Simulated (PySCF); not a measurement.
# TMS (C₄H₁₂Si): NMR shifts in solvents, part 2 of 2

PySCF 2.14.0. Atoms count from 0.

**6. Nuclear shieldings: B97-2/pcSseg-1 in acetone**

What the job is given:

```
{"job": {"kind": "nmr", "xc": "B97-2", "basis": "pcSseg-1", "solvent": "acetone", "pop": false}, "charge": 0, "multiplicity": 1}
C     -0.406572    -1.213421    -1.419378
Si    -0.001168    -0.000673    -0.001754
C      0.008130     1.785545    -0.675355
C     -1.319794    -0.154927     1.370252
C      1.716091    -0.415535     0.721562
H     -1.379676    -1.003559    -1.853159
H     -0.418731    -2.241638    -1.070248
H      0.327027    -1.147965    -2.217335
H      0.242457     2.501867     0.106393
H     -0.958122     2.057909    -1.089187
H      0.746490     1.907664    -1.462097
H     -2.312057     0.075313     0.994143
H     -1.350945    -1.160472     1.779082
H     -1.116988     0.525824     2.191677
H      1.746276    -1.426357     1.117085
H      2.493128    -0.336762    -0.032799
H      1.977455     0.259220     1.531210
```

Level: GIAO B97-2/pcSseg-1 NMR shielding, non-relativistic, IEF-PCM acetone.

The program printed:

```text
coarse grid: 13408 points
cycle   1  E = -449.0051765818  dE = -1.814e-02  |g| = 5.791e-01  |ddm| = 3.435e+00
cycle   2  E = -448.9901779352  dE =  1.500e-02  |g| = 6.258e-01  |ddm| = 9.421e-01
cycle   3  E = -449.0932273543  dE = -1.030e-01  |g| = 7.425e-03  |ddm| = 5.034e-01
cycle   4  E = -449.0932405282  dE = -1.317e-05  |g| = 4.944e-03  |ddm| = 1.959e-02
cycle   5  E = -449.0932477932  dE = -7.265e-06  |g| = 4.544e-04  |ddm| = 6.768e-03
final grid: 121224 points
cycle   6  E = -449.1145745725  dE = -4.433e-05  |g| = 3.183e-03  |ddm| = 2.075e-02
cycle   7  E = -449.1145749633  dE = -3.908e-07  |g| = 1.715e-03  |ddm| = 3.443e-03
cycle   8  E = -449.1145754151  dE = -4.518e-07  |g| = 4.860e-04  |ddm| = 1.651e-03
cycle   9  E = -449.1145754775  dE = -6.244e-08  |g| = 6.657e-05  |ddm| = 4.760e-04
cycle  10  E = -449.1145754784  dE = -8.238e-10  |g| = 1.868e-05  |ddm| = 6.535e-05
converged SCF energy = -449.1145754784

GIAO shielding tensors (ppm)
atom      isotropic    diamagn.    paramagn.     s11        s22        s33       span
  0 C      187.087     254.874     -67.787    184.112    184.189    192.959      8.847
  1 Si     354.219     880.966    -526.747    353.909    354.196    354.551      0.642
  2 C      187.054     254.887     -67.832    184.054    184.156    192.954      8.900
  3 C      187.056     254.873     -67.817    184.077    184.122    192.970      8.893
  4 C      187.058     254.881     -67.823    184.046    184.158    192.970      8.925
  5 H       31.796      31.826      -0.030     27.561     29.227     38.600     11.038
  6 H       31.794      31.823      -0.029     27.557     29.220     38.605     11.048
  7 H       31.796      31.831      -0.034     27.564     29.229     38.595     11.031
  8 H       31.801      31.847      -0.047     27.569     29.235     38.599     11.030
  9 H       31.798      31.838      -0.039     27.570     29.225     38.600     11.030
 10 H       31.801      31.843      -0.042     27.571     29.232     38.602     11.031
 11 H       31.800      31.836      -0.036     27.567     29.224     38.610     11.043
 12 H       31.797      31.834      -0.037     27.566     29.222     38.604     11.039
 13 H       31.798      31.845      -0.047     27.571     29.236     38.587     11.017
 14 H       31.799      31.841      -0.042     27.572     29.224     38.603     11.031
 15 H       31.800      31.841      -0.041     27.568     29.228     38.606     11.038
 16 H       31.802      31.851      -0.049     27.572     29.237     38.596     11.024
```

It took 11 s on 1 thread, shared host.

In short: δ C0 0.0, Si1 0.0, H5 0.00 ppm (means over like atoms).

**7. NMR shieldings: BHandHLYP/pcSseg-1 in acetone**

Settings changed since step 6:

```diff
@@ -1,2 +1,2 @@
-{"job": {"kind": "nmr", "xc": "B97-2", "basis": "pcSseg-1", "solvent": "acetone", "pop": false}, "charge": 0, "multiplicity": 1}
+{"job": {"kind": "nmr", "xc": "BHandHLYP", "basis": "pcSseg-1", "solvent": "acetone", "pop": false}, "charge": 0, "multiplicity": 1}
 C     -0.406572    -1.213421    -1.419378
```

Method: GIAO BHandHLYP/pcSseg-1 NMR shielding, non-relativistic, IEF-PCM acetone.

The program printed:

```text
coarse grid: 13408 points
cycle   1  E = -448.9715427360  dE =  9.619e-02  |g| = 4.295e-01  |ddm| = 3.353e+00
cycle   2  E = -448.9964059018  dE = -2.486e-02  |g| = 3.110e-01  |ddm| = 5.390e-01
cycle   3  E = -449.0204259689  dE = -2.402e-02  |g| = 2.246e-02  |ddm| = 2.363e-01
cycle   4  E = -449.0205927026  dE = -1.667e-04  |g| = 2.276e-03  |ddm| = 3.168e-02
cycle   5  E = -449.0205936646  dE = -9.619e-07  |g| = 6.345e-04  |ddm| = 3.291e-03
final grid: 121224 points
cycle   6  E = -449.0451980704  dE = -1.429e-05  |g| = 3.526e-03  |ddm| = 1.084e-02
cycle   7  E = -449.0451992880  dE = -1.218e-06  |g| = 2.792e-03  |ddm| = 5.199e-03
cycle   8  E = -449.0452012419  dE = -1.954e-06  |g| = 1.070e-04  |ddm| = 2.116e-03
cycle   9  E = -449.0452012442  dE = -2.260e-09  |g| = 4.267e-05  |ddm| = 1.415e-04
cycle  10  E = -449.0452012445  dE = -3.760e-10  |g| = 4.560e-06  |ddm| = 5.644e-05
converged SCF energy = -449.0452012445

GIAO shielding tensors (ppm)
atom      isotropic    diamagn.    paramagn.     s11        s22        s33       span
  0 C      187.482     254.407     -66.925    184.563    184.643    193.241      8.678
  1 Si     356.139     879.176    -523.037    355.830    356.112    356.475      0.645
  2 C      187.449     254.422     -66.973    184.503    184.607    193.237      8.733
  3 C      187.451     254.407     -66.957    184.526    184.573    193.253      8.726
  4 C      187.451     254.416     -66.965    184.494    184.606    193.251      8.757
  5 H       31.873      31.836       0.037     27.563     29.259     38.797     11.234
  6 H       31.871      31.833       0.038     27.558     29.251     38.802     11.244
  7 H       31.873      31.841       0.032     27.566     29.262     38.793     11.227
  8 H       31.878      31.858       0.020     27.571     29.267     38.796     11.225
  9 H       31.875      31.848       0.027     27.571     29.257     38.798     11.226
 10 H       31.879      31.854       0.025     27.573     29.264     38.799     11.226
 11 H       31.878      31.847       0.031     27.569     29.257     38.808     11.238
 12 H       31.874      31.844       0.030     27.567     29.254     38.802     11.234
 13 H       31.875      31.856       0.020     27.573     29.269     38.785     11.212
 14 H       31.877      31.852       0.025     27.573     29.256     38.801     11.227
 15 H       31.878      31.852       0.026     27.570     29.260     38.803     11.234
 16 H       31.879      31.862       0.017     27.574     29.269     38.793     11.219
```

Run time: 11 s. Hardware: 1 thread, shared host.

In short: δ C0 0.0, Si1 0.0, H5 0.00 ppm (means over like atoms).

**8. Nuclear shieldings: CAM-B3LYP/pcSseg-1 in acetone**

Settings changed since step 7:

```diff
@@ -1,2 +1,2 @@
-{"job": {"kind": "nmr", "xc": "BHandHLYP", "basis": "pcSseg-1", "solvent": "acetone", "pop": false}, "charge": 0, "multiplicity": 1}
+{"job": {"kind": "nmr", "xc": "CAM-B3LYP", "basis": "pcSseg-1", "solvent": "acetone", "pop": false}, "charge": 0, "multiplicity": 1}
 C     -0.406572    -1.213421    -1.419378
```

Method: GIAO CAM-B3LYP/pcSseg-1 NMR shielding, non-relativistic, IEF-PCM acetone.

The program printed:

```text
coarse grid: 13408 points
cycle   1  E = -448.9694401914  dE =  1.045e-01  |g| = 4.636e-01  |ddm| = 3.368e+00
cycle   2  E = -448.9886618353  dE = -1.922e-02  |g| = 3.809e-01  |ddm| = 5.779e-01
cycle   3  E = -449.0237953294  dE = -3.513e-02  |g| = 1.437e-02  |ddm| = 2.647e-01
cycle   4  E = -449.0238810028  dE = -8.567e-05  |g| = 1.628e-03  |ddm| = 3.072e-02
cycle   5  E = -449.0238816588  dE = -6.560e-07  |g| = 7.473e-04  |ddm| = 3.502e-03
final grid: 121224 points
cycle   6  E = -449.0620718509  dE = -2.334e-05  |g| = 4.500e-03  |ddm| = 1.243e-02
cycle   7  E = -449.0620733330  dE = -1.482e-06  |g| = 3.817e-03  |ddm| = 6.316e-03
cycle   8  E = -449.0620768781  dE = -3.545e-06  |g| = 1.673e-04  |ddm| = 2.697e-03
cycle   9  E = -449.0620768824  dE = -4.395e-09  |g| = 6.107e-05  |ddm| = 1.938e-04
cycle  10  E = -449.0620768832  dE = -7.125e-10  |g| = 5.018e-06  |ddm| = 7.626e-05
converged SCF energy = -449.0620768832

GIAO shielding tensors (ppm)
atom      isotropic    diamagn.    paramagn.     s11        s22        s33       span
  0 C      185.995     253.864     -67.869    182.742    182.824    192.418      9.675
  1 Si     340.650     880.074    -539.424    340.334    340.626    340.989      0.654
  2 C      185.959     253.878     -67.919    182.678    182.788    192.412      9.735
  3 C      185.962     253.863     -67.901    182.704    182.753    192.429      9.725
  4 C      185.962     253.872     -67.910    182.670    182.787    192.428      9.758
  5 H       31.754      31.660       0.094     27.529     29.190     38.543     11.014
  6 H       31.752      31.657       0.095     27.525     29.183     38.548     11.024
  7 H       31.754      31.665       0.090     27.532     29.193     38.538     11.007
  8 H       31.759      31.682       0.077     27.537     29.199     38.542     11.005
  9 H       31.757      31.672       0.085     27.538     29.189     38.543     11.005
 10 H       31.760      31.678       0.082     27.539     29.196     38.545     11.005
 11 H       31.759      31.670       0.089     27.535     29.188     38.553     11.018
 12 H       31.756      31.668       0.088     27.534     29.186     38.547     11.014
 13 H       31.757      31.679       0.077     27.539     29.200     38.530     10.992
 14 H       31.758      31.675       0.082     27.540     29.188     38.546     11.006
 15 H       31.759      31.675       0.084     27.536     29.192     38.549     11.013
 16 H       31.760      31.685       0.075     27.540     29.201     38.539     10.999
```

It took 15 s on 1 thread, shared host.

This run: δ C0 0.0, Si1 0.0, H5 0.00 ppm (means over like atoms).

**9. Side by side: NMR shifts**

Isotropic shieldings (ppm), means over like atoms, with basis size and wall time:

| run | C0 | H5 | Si1 | functions | time |
| --- | --- | --- | --- | --- | --- |
| B97-D/pcSseg-1 in acetone | 182.6 | 31.83 | 342.9 | 152 | 10 s |
| B3LYP/pcSseg-1 in acetone | 182.8 | 31.81 | 334.2 | 152 | 11 s |
| mPW1PW91/pcSseg-1 in acetone | 187.0 | 31.74 | 347.7 | 152 | 11 s |
| WP04/pcSseg-1 in acetone | 175.9 | 31.98 | 334.2 | 152 | 11 s |
| B97-2/pcSseg-1 in acetone | 187.1 | 31.80 | 354.2 | 152 | 11 s |
| BHandHLYP/pcSseg-1 in acetone | 187.5 | 31.88 | 356.1 | 152 | 11 s |
| CAM-B3LYP/pcSseg-1 in acetone | 186.0 | 31.76 | 340.6 | 152 | 15 s |

**10. What came out**

The summary covers parts 1 to 2.

```
                                                                            quantity                             value
shieldings of C, H, Si (B97-D/pcSseg-1, acetone, a mean where the table joins atoms)  C0 182.6, H5 31.8, Si1 342.9 ppm
                                                       range of the shielding of Si1                334.2 to 356.1 ppm
```

In words: Across the 7 runs the shielding of Si1 moves most, between 334.2 (WP04/pcSseg-1 in acetone) and 356.1 ppm (BHandHLYP/pcSseg-1 in acetone).
